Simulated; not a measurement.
# CuSn5: one candidate of a structure search

The task: take a trial cell of CuSn5 to zero force and stress.

Method: DFT PBE, scalar-relativistic, plane waves, PAW.

## Step 1: Starting point

Symmetry: P-6m2, No. 187, hexagonal system. The conventional cell has a = 3.349 Å, b = 3.349 Å, c = 15.770 Å, α = 90.00°, β = 90.00°, γ = 120.00°. Cu (site symmetry -6m2) is surrounded by 6 Sn at 3.26 Å and 6 Cu at 3.35 Å. Around Sn (site symmetry 3m) lie 9 Sn at 3.26 to 3.35 Å and 3 Cu at 3.26 Å. Around Sn (site symmetry -6m2) lie 12 Sn at 3.26 to 3.35 Å. Sn (site symmetry 3m) is surrounded by 12 Sn at 3.26 to 3.35 Å.

As a file:

```
Cu Sn
1.0
     3.34853    0.00000    0.00000
    -1.67426    2.89991    0.00000
     0.00000    0.00000   15.77000
Cu Sn
1 5
Direct
  0.66667 0.33333 0.50000
  0.33333 0.66667 0.66667
  0.33333 0.66667 0.00000
  0.33333 0.66667 0.33333
  0.66667 0.33333 0.83333
  0.66667 0.33333 0.16667
```


## Step 2: Probe: one point on a coarse mesh

Input file input.yaml:

```yaml
crystal:
  lattice:
    - [3.34852897, 0.0, 0.0]
    - [-1.67426449, 2.89991116, 0.0]
    - [0.0, 0.0, 15.77000066]
  atoms:
    - { symbol: Cu, position: [0.66666667, 0.33333333, 0.5] }
    - { symbol: Sn, position: [0.33333333, 0.66666667, 0.66666667] }
    - { symbol: Sn, position: [0.33333333, 0.66666667, 0.0] }
    - { symbol: Sn, position: [0.33333333, 0.66666667, 0.33333333] }
    - { symbol: Sn, position: [0.66666667, 0.33333333, 0.83333333] }
    - { symbol: Sn, position: [0.66666667, 0.33333333, 0.16666667] }
basis:
  ecutwfc: 420
kpoints:
  mp_grid: { grid: [6, 6, 1] }
hamiltonian:
  xc: pbe
scf:
  occupations: { method: gaussian, width: 0.1 }
  lower_state_search: "off"
output:
  forces: true
  stress: true
  eigenvalues: true
```

On the command line:

```bash
> dft run input.yaml --threads 1 --pin off --max-ram 2560MiB --backend cpu --events-out ev --progress --plain --runs-dir out
```

The program printed (excerpt; [...] marks lines left out):

```text
Warning: RAYON_NUM_THREADS=1 ignored (pool sized by the plan → 1); use --threads N
[...]
Pseudopotentials: kind: paw
Pseudopotential: Cu, paw, valence charge 19, recommended cutoff 420 eV (normal), Cu.paw
Pseudopotential: Sn, paw, valence charge 14, recommended cutoff 420 eV (normal), Sn.paw
Functional definition: PBE
[...]
Crystal: 6 atoms, lattice volume = 153.134 Å³
Basis set: ecut = 420 eV, 3029 PW (Γ), exchange–correlation on 48×48×216 points (8 copies of the dense FFT grid, shifted against one another)
Bands: 54, of which v1, the nominal top of the filled ones, is band 45 counted from 1 (44 counted from 0)
Symmetry: 12 space group operations
Space group: P-6m2 (ITA 187), of the structure as read, at distance tolerance 5.4e-5 Å
k-points: 7 of 36 (time reversal used)
[...]
SCF iter   1: F=—  HF=-36744.382607 eV  |F-HF|=—  |Δ(HF+E_count)|=         —  Δρ=3.40e-3  dr2=1.21e-1  ethr=1.77e-3  ⟨swp⟩=7.3  Hψ=1528  notcnv=0
[...]
SCF iter   9: F=-36744.374357 eV  HF=-36744.374357 eV  |F-HF|=1.42e-8  |Δ(HF+E_count)|=   2.66e-9  Δρ=1.58e-6  dr2=1.87e-8  ethr=1.12e-10  ⟨swp⟩=9.6  Hψ=1572  notcnv=0
[...]
SCF converged after 9 iterations
Free energy (F): -36744.374357 eV
[...]
E sigma→0 (E₀):  -36744.356520 eV
Entropy (-TS):   -0.035674 eV (-5.946 meV/atom)
Fermi energy:    10.864878 eV
[...]
--- Forces (eV/Å), atoms counted from 1 ---
  atom   1  Cu     0.00000000     0.00000000     0.00000000
  atom   2  Sn     0.00000000     0.00000000    -1.04090674
  atom   3  Sn     0.00000000     0.00000000    -0.00000000
  atom   4  Sn     0.00000000     0.00000000     1.04090674
  atom   5  Sn    -0.00000000     0.00000000     0.07097712
  atom   6  Sn    -0.00000000     0.00000000    -0.07097712
[...]
--- Stress (GPa, compression-positive) ---
        1.808036      -0.000000       0.000000
       -0.000000       1.808036      -0.000000
        0.000000      -0.000000      -2.411867
  P = ⅓ Tr σ = 0.4014 GPa (4.014 kbar)
--- Band table (eV; the first three rows and the last of 7) ---
[...]
```

It took 5.5 s on 1 thread of Arm Neoverse V2, shared host; peak memory 0.36 GiB.

From the probe: pressure 0.4 GPa, largest force 1.04 eV/Å, gap on this mesh none (metal). A cheap, loose relaxation comes first.

## Step 3: Rough relaxation on the coarse mesh

input.yaml: that of step 2 with these lines changed.

```diff
@@ -25 +25,6 @@
   eigenvalues: true
+relax:
+  adjacent_minimum: "off"
+  f_tol: 0.04
+  max_steps: 70
+  cell: { stress_tol: 0.4 }
```

On the command line:

```bash
> dft run input.yaml --threads 1 --pin off --max-ram 2560MiB --backend cpu --events-out ev --progress --plain --runs-dir out
```

The program printed:

```text
Warning: RAYON_NUM_THREADS=1 ignored (pool sized by the plan → 1); use --threads N
Engine: dft, aarch64-unknown-linux-gnu
[... 4 set-up lines as earlier in the session ...]
  parameter kappa = 0.804
  parameter beta = 0.06672455060314922
  exchange = pbe_x(kappa = kappa, mu = beta*pi^2/3)
  correlation = pbe_c(beta = beta)
Crystal: 6 atoms, lattice volume = 153.134 Å³
Basis set: ecut = 420 eV, 3029 PW (Γ), exchange–correlation on 48×48×216 points (8 copies of the dense FFT grid, shifted against one another)
Bands: 54, of which v1, the nominal top of the filled ones, is band 45 counted from 1 (44 counted from 0)
[... 2 set-up lines as earlier in the session ...]
k-points: 7 of 36 (time reversal used)
Non-local potential: Cu, projectors of the file, l = 0: 3, l = 1: 2, l = 2: 3, l = 3: 1
Non-local potential: Sn, projectors of the file, l = 0: 2, l = 1: 2, l = 2: 2, l = 3: 2
PAW form: soft (Blöchl's): semilocal exchange-correlation on the pseudo side does not see the compensation charge
PAW one-centre angular grid: Cu, 590 points (default); XC on 64 Gauss nodes
PAW one-centre angular grid: Sn, 590 points (default); XC on 64 Gauss nodes
Initial density: superposition of atomic densities (neutral atoms: chi_scale 0, normalization atom), corrected by the library's trained network
Initial wavefunctions: pseudopotential atomic-orbital guess
Functional: x = pbe(κ = 0.804, μ = 0.2195149727645171), c = pbe(β = 0.06672455060314922)
SCF iter   1: F=—  HF=-36744.382610 eV  |F-HF|=—  |Δ(HF+E_count)|=         —  Δρ=3.40e-3  dr2=1.21e-1  ethr=1.77e-3  ⟨swp⟩=7.3  Hψ=1528  notcnv=0
preconditioner: auto → Kerker (q_TF=auto, 2.492 Å⁻¹)  [metal: Δε(μ)=0.036 eV  Ē_g=17.600 eV  σ=0.100 eV  W_gap=0.20  n_scr=54 (ndim 8)  ℏωp=27.0 eV  f_vac=0.000  D(μ)=6.68/eV (n_scr^D=68)]
SCF iter   2: F=—  HF=-36744.378309 eV  |F-HF|=—  |Δ(HF+E_count)|=   4.30e-3  Δρ=1.93e-3  dr2=5.23e-2  ethr=1.36e-4  ⟨swp⟩=1.1  Hψ=442  notcnv=0
SCF iter   3: F=—  HF=-36744.375466 eV  |F-HF|=—  |Δ(HF+E_count)|=   2.84e-3  Δρ=1.99e-3  dr2=9.56e-3  ethr=5.88e-5  ⟨swp⟩=2.0  Hψ=390  notcnv=0
SCF iter   4: F=—  HF=-36744.374375 eV  |F-HF|=—  |Δ(HF+E_count)|=   1.09e-3  Δρ=2.74e-4  dr2=4.61e-4  ethr=1.07e-5  ⟨swp⟩=2.0  Hψ=412  notcnv=0
SCF iter   5: F=—  HF=-36744.374362 eV  |F-HF|=—  |Δ(HF+E_count)|=   1.23e-5  Δρ=9.52e-5  dr2=4.17e-5  ethr=5.19e-7  ⟨swp⟩=1.4  Hψ=396  notcnv=0
SCF iter   6: F=—  HF=-36744.374357 eV  |F-HF|=—  |Δ(HF+E_count)|=   4.79e-6  Δρ=2.86e-5  dr2=6.65e-6  ethr=4.68e-8  ⟨swp⟩=2.1  Hψ=492  notcnv=0
SCF iter   7: F=—  HF=-36744.374357 eV  |F-HF|=—  |Δ(HF+E_count)|=   1.44e-7  Δρ=1.68e-5  dr2=1.55e-6  ethr=7.48e-9  ⟨swp⟩=2.0  Hψ=393  notcnv=0
SCF iter   8: F=—  HF=-36744.374357 eV  |F-HF|=—  |Δ(HF+E_count)|=   8.02e-8  Δρ=4.30e-6  dr2=1.06e-7  ethr=1.75e-9  ⟨swp⟩=1.1  Hψ=363  notcnv=0
SCF iter   9: F=-36744.374357 eV  HF=-36744.374357 eV  |F-HF|=1.43e-8  |Δ(HF+E_count)|=   2.62e-9  Δρ=1.57e-6  dr2=1.88e-8  ethr=1.12e-10  ⟨swp⟩=9.6  Hψ=1572  notcnv=0
SCF 1 converged in 9 iterations: F = -36744.374357 eV  dr2 = 1.88e-8
relax step   1: F+E_penalty+E_count = -36744.37435726 eV  Δ(F+E_penalty+E_count) = +0.000e0 eV  max|allowed force component| = 1.041e0 eV/Å  Δτ_max = 0.0000 Å  P = +0.401 GPa  Ω = 153.134 Å³  (9 SCF iters, dr2 threshold 1.00e-7 eV, accepted)
Crystal: 6 atoms, lattice volume = 154.061 Å³
Basis set: ecut = 420 eV, 3015 PW (Γ), exchange–correlation on 48×48×216 points (8 copies of the dense FFT grid, shifted against one another)
Initial density: handed on by an earlier stage of this run
Initial wavefunctions: those handed on with the density
iter 1 solved again at ethr=9.42e-5 eV; its pass at ethr=3.10e-3 eV (dr2=8.38e-2 eV) is discarded
SCF iter   1: F=—  HF=-36744.822812 eV  |F-HF|=—  |Δ(HF+E_count)|=         —  Δρ=6.02e-3  dr2=8.33e-2  ethr=9.42e-5  ⟨swp⟩=1.9  Hψ=1887  notcnv=0
preconditioner: auto → Kerker (q_TF=auto, 2.490 Å⁻¹)  [metal: Δε(μ)=0.035 eV  Ē_g=17.568 eV  σ=0.100 eV  W_gap=0.19  n_scr=54 (ndim 8)  ℏωp=26.9 eV  f_vac=0.000  D(μ)=6.09/eV (n_scr^D=54)]
SCF iter   2: F=—  HF=-36744.814966 eV  |F-HF|=—  |Δ(HF+E_count)|=   7.85e-3  Δρ=2.55e-3  dr2=3.88e-2  ethr=9.36e-5  ⟨swp⟩=2.0  Hψ=412  notcnv=0
SCF iter   3: F=—  HF=-36744.811725 eV  |F-HF|=—  |Δ(HF+E_count)|=   3.24e-3  Δρ=1.85e-3  dr2=9.61e-3  ethr=4.36e-5  ⟨swp⟩=1.3  Hψ=383  notcnv=0
SCF iter   4: F=—  HF=-36744.810264 eV  |F-HF|=—  |Δ(HF+E_count)|=   1.46e-3  Δρ=6.71e-4  dr2=2.11e-3  ethr=1.08e-5  ⟨swp⟩=2.0  Hψ=440  notcnv=0
SCF iter   5: F=—  HF=-36744.810153 eV  |F-HF|=—  |Δ(HF+E_count)|=   1.11e-4  Δρ=1.27e-4  dr2=1.51e-4  ethr=2.37e-6  ⟨swp⟩=1.3  Hψ=380  notcnv=0
SCF iter   6: F=—  HF=-36744.810146 eV  |F-HF|=—  |Δ(HF+E_count)|=   6.28e-6  Δρ=4.00e-5  dr2=1.98e-5  ethr=1.69e-7  ⟨swp⟩=1.3  Hψ=380  notcnv=0
SCF iter   7: F=—  HF=-36744.810145 eV  |F-HF|=—  |Δ(HF+E_count)|=   1.66e-6  Δρ=1.47e-5  dr2=8.49e-7  ethr=2.22e-8  ⟨swp⟩=2.0  Hψ=471  notcnv=0
SCF iter   8: F=-36744.810145 eV  HF=-36744.810145 eV  |F-HF|=4.41e-8  |Δ(HF+E_count)|=   2.19e-7  Δρ=5.49e-6  dr2=8.45e-8  ethr=6.74e-10  ⟨swp⟩=7.3  Hψ=1564  notcnv=0
SCF 2 converged in 8 iterations: F = -36744.810145 eV  dr2 = 8.45e-8
relax step   2: F+E_penalty+E_count = -36744.81014494 eV  Δ(F+E_penalty+E_count) = -4.358e-1 eV  max|allowed force component| = 9.413e-1 eV/Å  Δτ_max = 0.1949 Å  P = -0.564 GPa  Ω = 154.061 Å³  energy of the carried Pulay correction = -2.345e-4 eV  (8 SCF iters, dr2 threshold 6.00e-7 eV, accepted)
Crystal: 6 atoms, lattice volume = 151.545 Å³
Basis set: ecut = 420 eV, 2979 PW (Γ), exchange–correlation on 48×48×216 points (8 copies of the dense FFT grid, shifted against one another)
iter 1 solved again at ethr=1.12e-4 eV; its pass at ethr=3.10e-3 eV (dr2=9.96e-2 eV) is discarded
SCF iter   1: F=—  HF=-36745.144745 eV  |F-HF|=—  |Δ(HF+E_count)|=         —  Δρ=9.34e-3  dr2=9.92e-2  ethr=1.12e-4  ⟨swp⟩=1.1  Hψ=1894  notcnv=0
preconditioner: auto → Kerker (q_TF=auto, 2.497 Å⁻¹)  [metal: Δε(μ)=0.036 eV  Ē_g=17.629 eV  σ=0.100 eV  W_gap=0.20  n_scr=54 (ndim 8)  ℏωp=27.1 eV  f_vac=0.000  D(μ)=6.63/eV (n_scr^D=66)]
SCF iter   2: F=—  HF=-36745.132552 eV  |F-HF|=—  |Δ(HF+E_count)|=   1.22e-2  Δρ=2.64e-3  dr2=1.83e-2  ethr=1.11e-4  ⟨swp⟩=2.0  Hψ=459  notcnv=0
SCF iter   3: F=—  HF=-36745.130136 eV  |F-HF|=—  |Δ(HF+E_count)|=   2.42e-3  Δρ=1.92e-3  dr2=7.79e-3  ethr=2.06e-5  ⟨swp⟩=2.0  Hψ=404  notcnv=0
SCF iter   4: F=—  HF=-36745.129037 eV  |F-HF|=—  |Δ(HF+E_count)|=   1.10e-3  Δρ=6.56e-4  dr2=1.92e-3  ethr=8.75e-6  ⟨swp⟩=2.0  Hψ=437  notcnv=0
SCF iter   5: F=—  HF=-36745.128919 eV  |F-HF|=—  |Δ(HF+E_count)|=   1.18e-4  Δρ=1.88e-4  dr2=2.69e-4  ethr=2.16e-6  ⟨swp⟩=1.6  Hψ=396  notcnv=0
SCF iter   6: F=—  HF=-36745.128876 eV  |F-HF|=—  |Δ(HF+E_count)|=   4.24e-5  Δρ=5.74e-5  dr2=5.63e-5  ethr=3.03e-7  ⟨swp⟩=1.1  Hψ=377  notcnv=0
SCF iter   7: F=—  HF=-36745.128872 eV  |F-HF|=—  |Δ(HF+E_count)|=   4.55e-6  Δρ=2.15e-5  dr2=3.78e-6  ethr=6.32e-8  ⟨swp⟩=1.9  Hψ=390  notcnv=0
SCF iter   8: F=-36745.128872 eV  HF=-36745.128872 eV  |F-HF|=3.15e-7  |Δ(HF+E_count)|=   6.27e-7  Δρ=6.35e-6  dr2=3.43e-7  ethr=6.74e-10  ⟨swp⟩=5.3  Hψ=1703  notcnv=0
SCF 3 converged in 8 iterations: F = -36745.128872 eV  dr2 = 3.43e-7
relax step   3: F+E_penalty+E_count = -36745.12887218 eV  Δ(F+E_penalty+E_count) = -3.187e-1 eV  max|allowed force component| = 5.842e-1 eV/Å  Δτ_max = 0.1950 Å  P = +0.032 GPa  Ω = 151.545 Å³  energy of the carried Pulay correction = +4.048e-4 eV  (8 SCF iters, dr2 threshold 6.00e-7 eV, accepted)
[... 12 lines left out ...]
relax step   4: F+E_penalty+E_count = -36745.25596157 eV  Δ(F+E_penalty+E_count) = -1.271e-1 eV  max|allowed force component| = 8.553e-2 eV/Å  Δτ_max = 0.1958 Å  P = +0.368 GPa  Ω = 151.222 Å³  energy of the carried Pulay correction = +4.877e-4 eV  (8 SCF iters, dr2 threshold 6.00e-7 eV, accepted)
[... 12 lines left out ...]
relax step   5: F+E_penalty+E_count = -36745.25652546 eV  Δ(F+E_penalty+E_count) = -5.639e-4 eV  max|allowed force component| = 2.078e-2 eV/Å  Δτ_max = 0.0492 Å  P = -0.522 GPa  Ω = 153.580 Å³  energy of the carried Pulay correction = -1.130e-4 eV  (7 SCF iters, dr2 threshold 6.00e-7 eV, accepted)
[... 11 lines left out ...]
relax step   6: F+E_penalty+E_count = -36745.26137288 eV  Δ(F+E_penalty+E_count) = -4.847e-3 eV  max|allowed force component| = 2.766e-3 eV/Å  Δτ_max = 0.0145 Å  P = +0.250 GPa  Ω = 151.054 Å³  energy of the carried Pulay correction = +5.308e-4 eV  (6 SCF iters, dr2 threshold 6.00e-7 eV, accepted)
Initial wavefunctions: pseudopotential atomic-orbital guess (no wavefunctions were taken with the density)
iter 1 solved again at ethr=1.04e-7 eV; its pass at ethr=3.10e-3 eV (dr2=9.27e-5 eV) is discarded
SCF iter   1: F=—  HF=-36745.260731 eV  |F-HF|=—  |Δ(HF+E_count)|=         —  Δρ=2.94e-5  dr2=5.18e-7  ethr=1.04e-7  ⟨swp⟩=3.7  Hψ=2579  notcnv=0
preconditioner: auto → Resta (q_TF=auto, 2.498 Å⁻¹)  ε∞=3.4  [insulator: Δε(μ)=0.121 eV  Ē_g=17.720 eV  σ=0.100 eV  W_gap=0.57  n_scr=54 (ndim 8)  ℏωp=27.2 eV  f_vac=0.000  D(μ)=5.77/eV (n_scr^D=54)  ε∞_Penn≈3.4]
SCF iter   2: F=—  HF=-36745.260742 eV  |F-HF|=—  |Δ(HF+E_count)|=   1.18e-5  Δρ=1.58e-5  dr2=2.82e-7  ethr=5.82e-10  ⟨swp⟩=2.1  Hψ=660  notcnv=0
SCF iter   3: F=—  HF=-36745.260743 eV  |F-HF|=—  |Δ(HF+E_count)|=   9.69e-8  Δρ=7.22e-6  dr2=5.94e-7  ethr=3.17e-10  ⟨swp⟩=2.0  Hψ=438  notcnv=0
SCF iter   4: F=—  HF=-36745.260743 eV  |F-HF|=—  |Δ(HF+E_count)|=   3.13e-9  Δρ=2.28e-6  dr2=4.96e-9  ethr=3.17e-10  ⟨swp⟩=1.1  Hψ=379  notcnv=0
iter 5 did not close the SCF: its close was put off for the readings that it lacked (scf_convergence_deferred on its scf_iter line)
SCF iter   5: F=-36745.260743 eV  HF=-36745.260743 eV  |F-HF|=1.30e-9  |Δ(HF+E_count)|=  4.66e-10  Δρ=9.14e-7  dr2=9.57e-10  ethr=5.57e-12  ⟨swp⟩=2.0  Hψ=690  notcnv=0
SCF iter   6: F=-36745.260743 eV  HF=-36745.260743 eV  |F-HF|=2.55e-10  |Δ(HF+E_count)|=  1.38e-10  Δρ=5.23e-7  dr2=4.08e-10  ethr=1.08e-12  ⟨swp⟩=3.0  Hψ=1229  notcnv=0
SCF 7 converged in 6 iterations: F = -36745.260743 eV  dr2 = 4.08e-10
relax step   7: F+E_penalty+E_count = -36745.26074257 eV  Δ(F+E_penalty+E_count) = +6.303e-4 eV  max|allowed force component| = 2.566e-3 eV/Å  Δτ_max = 0.0000 Å  P = +0.250 GPa  Ω = 151.054 Å³  stress off target by 3.94e-1 GPa  SCF on the basis re-selected at this cell (its energy is not comparable with the rows above)  (6 SCF iters)
basis re-selected at this cell: Δ(F+E_penalty+E_count) = +6.303e-4 eV, ΔP = +0.000 GPa vs the last step (what re-selecting the basis moved, of the pressure what is left beyond the Pulay correction that the steps carried, after the strain that the cell walked since its last selection, with what the two solves' SCF thresholds leave and, on support functions, any second-order correction that the steps lacked; it is no measure of the basis error at this ecutwfc). This SCF's stress stands 3.94e-1 GPa from its target on what of the cell is left free (relax.cell.stress_tol is 4.00e-1 GPa) and its largest allowed force component is 2.57e-3 eV/Å (relax.f_tol is 4.00e-2 eV/Å): within both
SCF converged after 6 iterations
Free energy (F): -36745.260743 eV
Harris-Foulkes:  -36745.260743 eV  (|F-HF|=2.55e-10)
Internal energy: -36745.231896 eV  (E = F + TS)
E sigma→0 (E₀):  -36745.246319 eV
Entropy (-TS):   -0.028847 eV (-4.808 meV/atom)
Fermi energy:    11.166920 eV
--- Per-component energies (eV) ---
  E_band       = -864.023801
  E_kinetic    = 1229.582106
  E_local      = -11826.570911  (includes V_loc(G=0)·N_el)
  E_nonlocal   = 231.621310
  E_hartree    = 6161.527487
  E_xc         = -2002.214107
  E_vxc        = -594.849800  (∫ρ·V_xc dr)
  E_paw        = -22342.924184  (= ΣΔE_a)
  E_vpaw       = -2226.861276  (= ΣTr[D̂ρ^β])
  E_aug_tail   = 0.000257  (compensation charges beyond the density's cutoff)
  E_ewald      = -8196.253853
  E_smearing   = -0.028847  (= −TS)
  E_closure    = -0.000000  (closes the sum)
  Σ components = -36745.260743   (vs F -36745.260743, Δ=0.00e0)
--- Forces (eV/Å), atoms counted from 1 ---
  atom   1  Cu    -0.00000000     0.00000000     0.00000000
  atom   2  Sn    -0.00000000     0.00000000    -0.00256624
  atom   3  Sn    -0.00000000    -0.00000000     0.00000000
  atom   4  Sn    -0.00000000     0.00000000     0.00256624
  atom   5  Sn     0.00000000    -0.00000000    -0.00049260
  atom   6  Sn     0.00000000    -0.00000000     0.00049260
  max |Σ_I F_I| component: 2.68e-16 eV/Å
--- Stress (GPa, compression-positive) ---
        0.394127      -0.000000       0.000000
       -0.000000       0.394127       0.000000
        0.000000       0.000000      -0.037893
  P = ⅓ Tr σ = 0.2501 GPa (2.501 kbar)
--- Band table (eV; the first three rows and the last of 7) ---
  k-point 0: bands = ["-101.6997", "-59.1534", "-59.0493", "-59.0493", "-10.5525", "-10.5525", "-10.5522", "-10.5522", "-10.5213", "-10.5081", "-10.4999", "-10.4975", "-10.4961", "-10.4961", "-10.4925", "-10.4925", "-10.4760", "-10.4760", "-10.4612", "-10.4345", "-10.4345", "-10.4321", "-10.4321", "-10.4080", "-10.4080", "-10.3867", "-10.3867", "-10.3390", "-10.3390", "0.0708", "0.6847", "0.7563", "2.0944", "3.0477", "6.4557", "7.0409", "8.0443", "8.0833", "8.0833", "8.1468", "8.1468", "10.8252", "11.7384", "16.4019", "17.1477", "17.1477", "17.6263", "17.6263", "17.6819", "17.6819", "17.9175", "18.3811", "18.3811", "18.6143"]
  k-point 1: bands = ["-101.6997", "-59.1534", "-59.0499", "-59.0495", "-10.5625", "-10.5618", "-10.5159", "-10.5156", "-10.5147", "-10.5105", "-10.4967", "-10.4868", "-10.4842", "-10.4763", "-10.4733", "-10.4621", "-10.4590", "-10.4511", "-10.4487", "-10.4451", "-10.4427", "-10.4375", "-10.4330", "-10.4201", "-10.4120", "-10.3911", "-10.3866", "-10.3559", "-10.3381", "0.5853", "1.1967", "1.2626", "2.5832", "3.5429", "6.9079", "7.4347", "8.0063", "8.1121", "8.1394", "8.1792", "8.2142", "11.3263", "12.0859", "13.4301", "14.1316", "14.1671", "15.2053", "15.5845", "15.9103", "16.2022", "16.2908", "16.6905", "17.4999", "17.8648"]
  k-point 2: bands = ["-101.6996", "-59.1533", "-59.0510", "-59.0498", "-10.5889", "-10.5866", "-10.5468", "-10.5334", "-10.5044", "-10.4966", "-10.4928", "-10.4852", "-10.4704", "-10.4592", "-10.4533", "-10.4435", "-10.4412", "-10.4345", "-10.4337", "-10.4284", "-10.4144", "-10.4062", "-10.4041", "-10.3816", "-10.3812", "-10.3616", "-10.3543", "-10.3475", "-10.3373", "2.1190", "2.7087", "2.7643", "4.0063", "4.9637", "7.5266", "7.6526", "7.8671", "8.0387", "8.3891", "8.4767", "9.2830", "9.4076", "9.5818", "9.8534", "11.0124", "11.6301", "13.0631", "13.4973", "13.9870", "14.6017", "14.7975", "15.2131", "15.3145", "16.1231"]
  k-point 6: bands = ["-101.6996", "-59.1532", "-59.0509", "-59.0509", "-10.5136", "-10.4982", "-10.4978", "-10.4929", "-10.4882", "-10.4875", "-10.4856", "-10.4804", "-10.4803", "-10.4688", "-10.4622", "-10.4530", "-10.4429", "-10.4357", "-10.4283", "-10.4270", "-10.4249", "-10.4209", "-10.4013", "-10.3953", "-10.3905", "-10.3660", "-10.3605", "-10.3501", "-10.3268", "5.0888", "5.4874", "5.5688", "5.6442", "5.8922", "7.1033", "7.3341", "7.6901", "8.0844", "8.1743", "8.1776", "8.7650", "8.7891", "8.9794", "8.9902", "9.0713", "9.4906", "9.6977", "10.4736", "10.7589", "12.0492", "12.4873", "12.8804", "13.3141", "14.4032"]
--- Relaxed structure (6 steps of the walk, 6 accepted, 1 SCFs on fresh bases) ---
  F+E_penalty+E_count = -36745.26074257 eV   max|allowed force component| = 2.566e-3 eV/Å   (the final SCF, on the basis selected at the relaxed cell)
  cell:  # Å, volume = 151.0545 Å³
    - [3.354025070966257, 2.8914896162978223e-9, 9.396839492481703e-19]
    - [-1.677012537987232, 2.9046709149409384, -4.698419753256442e-19]
    - [4.425470591878484e-18, 2.54516771088619e-32, 15.50495004832826]
  atoms:
    - { symbol: Cu, position: [0.6666666666666666, 0.3333333333333334, 0.5000000000000001] }
    - { symbol: Sn, position: [0.3333333333333333, 0.6666666666666666, 0.6297193185523204] }
    - { symbol: Sn, position: [0.3333333333333333, 0.6666666666666666, 3.300044521323704e-19] }
    - { symbol: Sn, position: [0.3333333333333333, 0.6666666666666666, 0.37028068144767956] }
    - { symbol: Sn, position: [0.6666666666666666, 0.3333333333333334, 0.8222459089097324] }
    - { symbol: Sn, position: [0.6666666666666666, 0.3333333333333334, 0.17775409109026774] }
```

Wall time 44 s (1 thread of Arm Neoverse V2, shared host); peak memory 0.38 GiB.

Relaxation path:

| step | E - E(step 1) (eV/cell) | largest force component (eV/Å) | pressure (GPa) | volume (Å³) |
| --- | --- | --- | --- | --- |
| 1 | 0.0000 | 1.0409 | 0.40 | 153.13 |
| 2 | -0.4358 | 0.9414 | -0.56 | 154.06 |
| 3 | -0.7545 | 0.5842 | 0.03 | 151.55 |
| 4 | -0.8816 | 0.0855 | 0.37 | 151.22 |
| 5 | -0.8822 | 0.0208 | -0.52 | 153.58 |
| 6 | -0.8870 | 0.0028 | 0.25 | 151.05 |
| 7 | -0.8864 | 0.0026 | 0.25 | 151.05 |

Step 1 is the start. Step 7 repeats the geometry before it on a plane-wave basis chosen anew for that cell, so its energy need not be comparable with the rows above.

|  | before | after | change |
| --- | --- | --- | --- |
| a (Å) | 3.349 | 3.354 | +0.2 % |
| b (Å) | 3.349 | 3.354 | +0.2 % |
| c (Å) | 15.770 | 15.505 | -1.7 % |
| volume (Å³/atom) | 25.52 | 25.18 | -1.4 % |
| shortest distance (Å) | 3.263 | 2.792 | -14.4 % |
| space group (0.01 Å) | P-6m2 | P-6m2 | same |

The run keeps the 12 symmetry operations of the start, so it could not have lowered the symmetry.

[end of part 1 of 2]
